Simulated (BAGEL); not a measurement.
**[C2H3BF2]+ (SMILES [CH2][CH+]B(F)F): UHF/6-31G(d) (density fitting with qzvpp-jkfit, spherical functions)**

What is the vertical doublet–quartet gap of [C2H3BF2]+ at UHF/6-31G* (density fitting with qzvpp-jkfit, spherical functions)? 

The calculation is run with BAGEL 1.2.2.

6 further runs of the same task are left out: 4 that didn't finish, 2 set aside as unsound or not needed. Runs told in other sessions of the task aren't counted.

## 1. The molecule

[C2H3BF2]+ has 8 atoms, charge +1, and is taken as a doublet. SMILES: `[CH2][CH+]B(F)F`. The shape is that of a GFN2-xTB optimisation. This is one conformer, not always the lowest.

Bond lengths: C1–C2 1.301 Å, C2–B3 1.637 Å, B3–F4 1.282 Å, B3–F5 1.287 Å, C1–H6 1.097 Å, C1–H7 1.093 Å, C2–H8 1.093 Å. Angles: C1–C2–B3 124.9°, C2–B3–F4 119.7°, C2–B3–F5 117.5°, F4–B3–F5 122.8°, C1–C2–H8 126.5°, B3–C2–H8 108.6°, C2–C1–H6 123.1°, C2–C1–H7 126.7°, H6–C1–H7 110.2°.

## 2. The energy at UHF/6-31G(d) (density fitting with qzvpp-jkfit, spherical functions)

File input.json:

```json
{ "bagel" : [

{
  "title" : "molecule",
  "basis" : "6-31gs.json",
  "df_basis" : "qzvpp-jkfit",
  "angstrom" : true,
  "geometry" : [
    { "atom" : "C", "xyz" : [   -0.748500,    0.710400,    0.762900 ] },
    { "atom" : "C", "xyz" : [   -0.432730,   -0.310060,    0.021100 ] },
    { "atom" : "B", "xyz" : [    0.991490,   -0.492460,   -0.764230 ] },
    { "atom" : "F", "xyz" : [    1.256660,   -1.602310,   -1.347520 ] },
    { "atom" : "F", "xyz" : [    1.797170,    0.511400,   -0.776640 ] },
    { "atom" : "H", "xyz" : [   -1.558300,    0.685020,    1.503220 ] },
    { "atom" : "H", "xyz" : [   -0.248520,    1.681760,    0.783270 ] },
    { "atom" : "H", "xyz" : [   -1.057280,   -1.183750,   -0.182100 ] }
  ]
},
{
  "title" : "uhf",
  "charge" : 1,
  "nopen" : 1
},
{
  "title" : "print",
  "file" : "orbitals.molden",
  "orbitals" : true
}

]}
```

The basis set 6-31G* is read from a file made from the Basis Set Exchange's data (not shown).

Run with:

```bash
BAGEL_NUM_THREADS=1 BAGEL input.json > input.out
```

Log:

```text
* using 1 threads per process

  ===============================================================
  ===============================================================

  *** Geometry ***

  { "atom" : "C", "xyz" : [     -1.414460,      1.342461,      1.441672 ] },
  { "atom" : "C", "xyz" : [     -0.817741,     -0.585928,      0.039873 ] },
  { "atom" : "B", "xyz" : [      1.873645,     -0.930615,     -1.444185 ] },
  { "atom" : "F", "xyz" : [      2.374743,     -3.027927,     -2.546444 ] },
  { "atom" : "F", "xyz" : [      3.396159,      0.966406,     -1.467637 ] },
  { "atom" : "H", "xyz" : [     -2.944760,      1.294500,      2.840674 ] },
  { "atom" : "H", "xyz" : [     -0.469635,      3.178066,      1.480166 ] },
  { "atom" : "H", "xyz" : [     -1.997970,     -2.236963,     -0.344119 ] },

  Number of auxiliary basis functions:      433

  Since a DF basis is specified, we compute 2- and 3-index integrals:
    o Being stored without compression. Storage requirement is 0.020 GB

  Number of basis functions:       76
  Number of electrons      :       38

    * METHOD: MOLECULE                             0.30

  *** Open-shell HF ***

  === Nuclear Repulsion ===
   151.4004531613

      * DIIS with orbital gradients will be used.

  === UHF iteration (6-31gs.json) ===
      0       -300.57269798          0.04404537           0.13
      1       -300.72960113          0.02639996           0.13
      2       -300.77417016          0.01576289           0.13
      3       -300.79776114          0.00229681           0.13
      4       -300.80191673          0.00146197           0.13
      5       -300.80444644          0.00094333           0.12
      6       -300.80587850          0.00043370           0.13
      7       -300.80612307          0.00022361           0.13
      8       -300.80622501          0.00010798           0.13
      9       -300.80624316          0.00006582           0.13
     10       -300.80624880          0.00003099           0.13
     11       -300.80624995          0.00001057           0.13
     12       -300.80625018          0.00000550           0.13
     13       -300.80625025          0.00000266           0.13
     14       -300.80625026          0.00000141           0.13
     15       -300.80625026          0.00000077           0.13
     16       -300.80625026          0.00000041           0.13
     17       -300.80625026          0.00000020           0.13
     18       -300.80625026          0.00000009           0.13
     19       -300.80625026          0.00000005           0.13
     20       -300.80625026          0.00000002           0.13
     21       -300.80625026          0.00000001           0.13
     22       -300.80625026          0.00000001           0.13
    * SCF iteration converged.

    * S^2 (UHF) is 0.7617

    * Permanent dipole moment:
           (    2.311148,    -0.787773,    -1.588009) a.u.

    * METHOD: UHF                                  3.19

    * METHOD: PRINT                                0.02

  ===============================================================
```

Wall time 3.9 s (1 thread of Arm Neoverse N1, shared host); peak memory 0.096 GiB.

## 3. The quartet at the same level

File input.json:

```json
{ "bagel": [

{
  "title": "molecule",
  "basis": "6-31gs.json",
  "df_basis": "qzvpp-jkfit",
  "angstrom": "true",
  "geometry": [
    { "atom": "C", "xyz": [   -0.748500,    0.710400,    0.762900 ] },
    { "atom": "C", "xyz": [   -0.432730,   -0.310060,    0.021100 ] },
    { "atom": "B", "xyz": [    0.991490,   -0.492460,   -0.764230 ] },
    { "atom": "F", "xyz": [    1.256660,   -1.602310,   -1.347520 ] },
    { "atom": "F", "xyz": [    1.797170,    0.511400,   -0.776640 ] },
    { "atom": "H", "xyz": [   -1.558300,    0.685020,    1.503220 ] },
    { "atom": "H", "xyz": [   -0.248520,    1.681760,    0.783270 ] },
    { "atom": "H", "xyz": [   -1.057280,   -1.183750,   -0.182100 ] }
  ]
},
{ "title": "uhf", "charge": 1, "nopen": 3 },
{ "title": "print", "file": "orbitals.molden", "orbitals": "true" }

]}
```

The basis set 6-31G* is read from a file made from the Basis Set Exchange's data (not shown).

Run with:

```bash
BAGEL_NUM_THREADS=1 BAGEL input.json > input.out
```

Log:

```text
* using 1 threads per process

  ===============================================================
  ===============================================================

  *** Geometry ***

  { "atom" : "C", "xyz" : [     -1.414460,      1.342461,      1.441672 ] },
  { "atom" : "C", "xyz" : [     -0.817741,     -0.585928,      0.039873 ] },
  { "atom" : "B", "xyz" : [      1.873645,     -0.930615,     -1.444185 ] },
  { "atom" : "F", "xyz" : [      2.374743,     -3.027927,     -2.546444 ] },
  { "atom" : "F", "xyz" : [      3.396159,      0.966406,     -1.467637 ] },
  { "atom" : "H", "xyz" : [     -2.944760,      1.294500,      2.840674 ] },
  { "atom" : "H", "xyz" : [     -0.469635,      3.178066,      1.480166 ] },
  { "atom" : "H", "xyz" : [     -1.997970,     -2.236963,     -0.344119 ] },

  Number of auxiliary basis functions:      433

  Since a DF basis is specified, we compute 2- and 3-index integrals:
    o Being stored without compression. Storage requirement is 0.020 GB

  Number of basis functions:       76
  Number of electrons      :       38

    * METHOD: MOLECULE                             0.30

  *** Open-shell HF ***

  === Nuclear Repulsion ===
   151.4004531613

      * DIIS with orbital gradients will be used.

  === UHF iteration (6-31gs.json) ===
      0       -300.37930782          0.04291247           0.13
      1       -300.53388795          0.02718828           0.13
      2       -300.57881681          0.01687207           0.13
      3       -300.60487240          0.00184069           0.13
      4       -300.60707533          0.00112190           0.13
      5       -300.60828613          0.00064854           0.13
      6       -300.60881477          0.00030535           0.13
      7       -300.60893391          0.00017303           0.13
      8       -300.60896635          0.00009327           0.13
      9       -300.60897372          0.00004033           0.13
     10       -300.60897472          0.00002249           0.13
     11       -300.60897512          0.00001332           0.13
     12       -300.60897523          0.00000774           0.13
     13       -300.60897528          0.00000449           0.13
     14       -300.60897529          0.00000312           0.13
     15       -300.60897531          0.00000182           0.13
     16       -300.60897531          0.00000102           0.13
     17       -300.60897531          0.00000051           0.13
     18       -300.60897531          0.00000030           0.13
     19       -300.60897531          0.00000015           0.13
     20       -300.60897531          0.00000009           0.13
     21       -300.60897531          0.00000005           0.13
     22       -300.60897531          0.00000004           0.13
     23       -300.60897531          0.00000002           0.13
     24       -300.60897531          0.00000001           0.13
     25       -300.60897531          0.00000001           0.13
    * SCF iteration converged.

    * S^2 (UHF) is 3.7627

    * Permanent dipole moment:
           (    1.753386,    -0.196792,    -1.009285) a.u.

    * METHOD: UHF                                  3.54

    * METHOD: PRINT                                0.02

  ===============================================================
```

Wall time 4.2 s (1 thread of Arm Neoverse N1, shared host); peak memory 0.096 GiB.

## 4. Results

Level: UHF/6-31G* (density fitting with qzvpp-jkfit, spherical functions).

| quantity | value |
| --- | --- |
| doublet: total energy | -300.80625 Eh |
| doublet: ⟨S²⟩ | 0.762 |
| quartet: total energy | -300.60898 Eh |
| quartet: ⟨S²⟩ | 3.763 |
| vertical energy of the quartet above the doublet | 5.368 eV |

**Reading.** At this shape the quartet lies 5.37 eV (124 kcal/mol) above the doublet.
